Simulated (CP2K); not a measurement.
**MNDO run of BSiH2OF (SMILES F[SiH]1BO1)**

What is the vertical electron affinity of BSiH2OF at MNDO? 

The calculation is run with CP2K 2026.2.

5 further runs of the same task are left out: 2 that didn't finish, 3 set aside as unsound or not needed.

### Step 1. The system as given

The species is BSiH2OF (6 atoms), meant as a singlet with charge 0. As SMILES, `F[SiH]1BO1`. The coordinates come from a GFN2-xTB relaxation.

Bond lengths: F1–Si2 1.618 Å, Si2–B3 1.878 Å, Si2–O4 1.811 Å, B3–O4 1.311 Å, Si2–H5 1.444 Å, B3–H6 1.157 Å. Angles: F1–Si2–B3 116.9°, F1–Si2–O4 103.7°, B3–Si2–O4 41.6°, Si2–B3–O4 66.5°, Si2–O4–B3 71.9°, F1–Si2–H5 103.3°, B3–Si2–H5 129.3°, O4–Si2–H5 101.8°, Si2–B3–H6 158.8°, O4–B3–H6 134.6°.

### Step 2. Energy and gradient at MNDO

The input, molecule.xyz:

```xyz
6

F     -1.718310    -0.565580    -0.857930
Si    -0.431840     0.373820    -0.571550
B      0.478620     0.097840     1.047610
O      0.791040    -0.771180     0.116920
H      0.101690     0.619470    -1.890690
H      0.778810     0.245630     2.155630
```

The input, run.py:

```python
import numpy as np
from ase.io import read
from ase.calculators.cp2k import CP2K

atoms = read("molecule.xyz")
atoms.set_cell([14.5, 13.4, 16.0])
atoms.center()
template = """
&FORCE_EVAL
  METHOD QUICKSTEP
  &DFT
    CHARGE 0
    MULTIPLICITY 1
    &QS
      METHOD MNDO
      EPS_DEFAULT 1.0E-10
      &SE
        &COULOMB
          CUTOFF [angstrom] 50
          RC_RANGE [angstrom] 0
        &END COULOMB
        &EXCHANGE
          CUTOFF [angstrom] 50
          RC_RANGE [angstrom] 0
        &END EXCHANGE
      &END SE
    &END QS
    &POISSON
      PERIODIC NONE
      POISSON_SOLVER ANALYTIC
    &END POISSON
    &SCF
      SCF_GUESS ATOMIC
      EPS_SCF 1.0E-06
      MAX_SCF 40
      &OT ON
        MINIMIZER CG
        PRECONDITIONER FULL_SINGLE_INVERSE
      &END OT
      &OUTER_SCF
        EPS_SCF 1.0E-06
        MAX_SCF 5
      &END OUTER_SCF
    &END SCF
    &PRINT
      &MOMENTS
        PERIODIC F
        REFERENCE COM
        MAX_MOMENT 1
      &END MOMENTS
      &MO_CUBES
        NLUMO 1
        NHOMO -1
        WRITE_CUBE F
      &END MO_CUBES
      &HIRSHFELD OFF
      &END HIRSHFELD
    &END PRINT
  &END DFT
  &SUBSYS
  &END SUBSYS
&END FORCE_EVAL
"""
cp2k = CP2K(command="cp2k.psmp -s", label="gas", inp=template, basis_set=None, basis_set_file=None, potential_file=None, pseudo_potential=None, xc=None, cutoff=None, max_scf=None, charge=None, uks=False,
            force_eval_method=None, print_level="LOW", poisson_solver=None, stress_tensor=False)
atoms.calc = cp2k
print("E / eV:", round(atoms.get_potential_energy(), 6))
forces = atoms.get_forces()
print(np.array2string(forces, precision=5, suppress_small=True))
print("largest force / (eV/A): %.4f" % np.linalg.norm(forces, axis=1).max())
```

Launch:

```console
OMP_NUM_THREADS=1 python run.py
```

What it wrote:

```text
E / eV: -989.543747
[[ 0.69117  0.83132  0.35415]
 [ 0.16504 -1.91718 -1.69549]
 [ 0.29361 -0.27962 -0.22633]
 [-0.79235  0.95153  0.50429]
 [-0.43029  0.4118   1.09911]
 [ 0.07282  0.00216 -0.03573]]
largest force / (eV/A): 2.5647
```

gas.out (excerpt; [...] marks lines left out):

```text
CP2K| version string:                                       CP2K version 2026.2
[...]
 GLOBAL| Method name                                                        CP2K
[...]
 GLOBAL| Run type                                                   ENERGY_FORCE
[...]
 *** WARNING in qs_kind_types.F:2264 :: Information provided in the input ***
 *** file regarding BASIS for KIND <F> will be ignored!                   ***
 *** WARNING in qs_kind_types.F:2264 :: Information provided in the input ***
 *** file regarding BASIS for KIND <Si> will be ignored!                  ***
 *** WARNING in qs_kind_types.F:2264 :: Information provided in the input ***
 *** file regarding BASIS for KIND <B> will be ignored!                   ***
 *** WARNING in qs_kind_types.F:2264 :: Information provided in the input ***
 *** file regarding BASIS for KIND <O> will be ignored!                   ***
 *** WARNING in qs_kind_types.F:2264 :: Information provided in the input ***
[... 67 lines left out ...]
  Step     Update method      Time    Convergence         Total energy    Change
[...]
  *** SCF run converged in    11 steps ***
[...]
 SE_DIPOLE| Moment [Debye]          0.00130468      -2.95159190      -0.01399113
 SE_DIPOLE| Derivative [a.u.]       0.00000000       0.00000000       0.00000000
 *** WARNING in qs_scf_post_se.F:140 :: Printing of MO cube files not ***
 *** implemented for Semi-Empirical method.                           ***
 ENERGY| Total FORCE_EVAL ( QS ) energy [hartree]            -36.365065141262043
[...]
```

Run time: 2.1 s. Hardware: 1 thread of Arm Neoverse N1, shared host; peak memory 0.14 GiB.

### Step 3. The doublet anion at the same level

molecule.xyz is that of step 2.

The input, calc.py:

```python
import numpy as np
from ase.io import read
from ase.calculators.cp2k import CP2K

atoms = read("molecule.xyz")
atoms.set_cell([14.5, 13.4, 16.0])
atoms.center()
cp2k_input = """
&FORCE_EVAL
    METHOD QS
    &DFT
        CHARGE -1
        MULTIPLICITY 2
        SPIN_POLARIZED T
        &QS
            METHOD MNDO
            EPS_DEFAULT 1.0E-10
            &SE
                &COULOMB
                    CUTOFF [angstrom] 50
                    RC_RANGE [angstrom] 0
                &END COULOMB
                &EXCHANGE
                    CUTOFF [angstrom] 50
                    RC_RANGE [angstrom] 0
                &END EXCHANGE
            &END SE
        &END QS
        &POISSON
            PERIODIC NONE
            POISSON_SOLVER ANALYTIC
        &END POISSON
        &SCF
            SCF_GUESS ATOMIC
            EPS_SCF 1.0E-06
            MAX_SCF 50
            &OT ON
                MINIMIZER DIIS
                PRECONDITIONER FULL_ALL
            &END OT
            &OUTER_SCF
                EPS_SCF 1.0E-06
                MAX_SCF 5
            &END OUTER_SCF
        &END SCF
        &PRINT
            &MOMENTS
                PERIODIC F
                REFERENCE COM
                MAX_MOMENT 1
            &END MOMENTS
            &MO_CUBES
                NLUMO 1
                NHOMO -1
                WRITE_CUBE F
            &END MO_CUBES
            &HIRSHFELD OFF
            &END HIRSHFELD
        &END PRINT
    &END DFT
    &SUBSYS
    &END SUBSYS
&END FORCE_EVAL
"""
calculator = CP2K(command="cp2k.psmp -s", label="gas", inp=cp2k_input, basis_set=None, basis_set_file=None, potential_file=None, pseudo_potential=None, xc=None, cutoff=None, max_scf=None, charge=None, uks=False,
            force_eval_method=None, print_level="LOW", poisson_solver=None, stress_tensor=False)
atoms.calc = calculator
print("E / eV:", round(atoms.get_potential_energy(), 6))
forces = atoms.get_forces()
print(np.array2string(forces, precision=5, suppress_small=True))
print("largest force / (eV/A): %.4f" % np.linalg.norm(forces, axis=1).max())
```

Launch:

```console
OMP_NUM_THREADS=1 python calc.py
```

What it wrote:

```text
E / eV: -990.040623
[[ 0.09945 -0.10714 -0.14981]
 [-0.19577 -0.10841 -1.60734]
 [-0.28756  0.92345  0.68043]
 [-0.32635  0.10588  0.06013]
 [-0.17686 -0.11744  0.26975]
 [ 0.88709 -0.69635  0.74685]]
largest force / (eV/A): 1.6228
```

gas.out (excerpt; [...] marks lines left out):

```text
CP2K| version string:                                       CP2K version 2026.2
[...]
 GLOBAL| Method name                                                        CP2K
[...]
 GLOBAL| Run type                                                   ENERGY_FORCE
[...]
 *** WARNING in qs_kind_types.F:2264 :: Information provided in the input ***
 *** file regarding BASIS for KIND <F> will be ignored!                   ***
 *** WARNING in qs_kind_types.F:2264 :: Information provided in the input ***
 *** file regarding BASIS for KIND <Si> will be ignored!                  ***
 *** WARNING in qs_kind_types.F:2264 :: Information provided in the input ***
 *** file regarding BASIS for KIND <B> will be ignored!                   ***
 *** WARNING in qs_kind_types.F:2264 :: Information provided in the input ***
 *** file regarding BASIS for KIND <O> will be ignored!                   ***
 *** WARNING in qs_kind_types.F:2264 :: Information provided in the input ***
[... 76 lines left out ...]
  Step     Update method      Time    Convergence         Total energy    Change
[...]
  *** SCF run converged in    13 steps ***
[...]
 SE_DIPOLE| Moment [Debye]          1.35501106       0.37475701       2.13613095
 SE_DIPOLE| Derivative [a.u.]       0.00000000       0.00000000       0.00000000
 *** WARNING in qs_scf_post_se.F:140 :: Printing of MO cube files not ***
 *** implemented for Semi-Empirical method.                           ***
 ENERGY| Total FORCE_EVAL ( QS ) energy [hartree]            -36.383325020079845
[...]
```

Wall time 2.9 s (1 thread of Arm Neoverse N1, shared host); peak memory 0.14 GiB.

### Step 4. Results

Level: MNDO.

| quantity | value |
| --- | --- |
| singlet BSiH2OF: total energy | -36.36507 Eh |
| singlet BSiH2OF: dipole moment | 2.95 D |
| singlet BSiH2OF: heat of formation | -127.3 kcal/mol |
| doublet anion: total energy | -36.38333 Eh |
| doublet anion: heat of formation | -138.7 kcal/mol |
| vertical electron affinity (to the doublet anion) | 0.497 eV |

What this shows: At fixed nuclei the extra electron is bound by 0.50 eV (47.9 kJ/mol). A minimal valence basis can't be trusted even for the sign of an electron affinity.
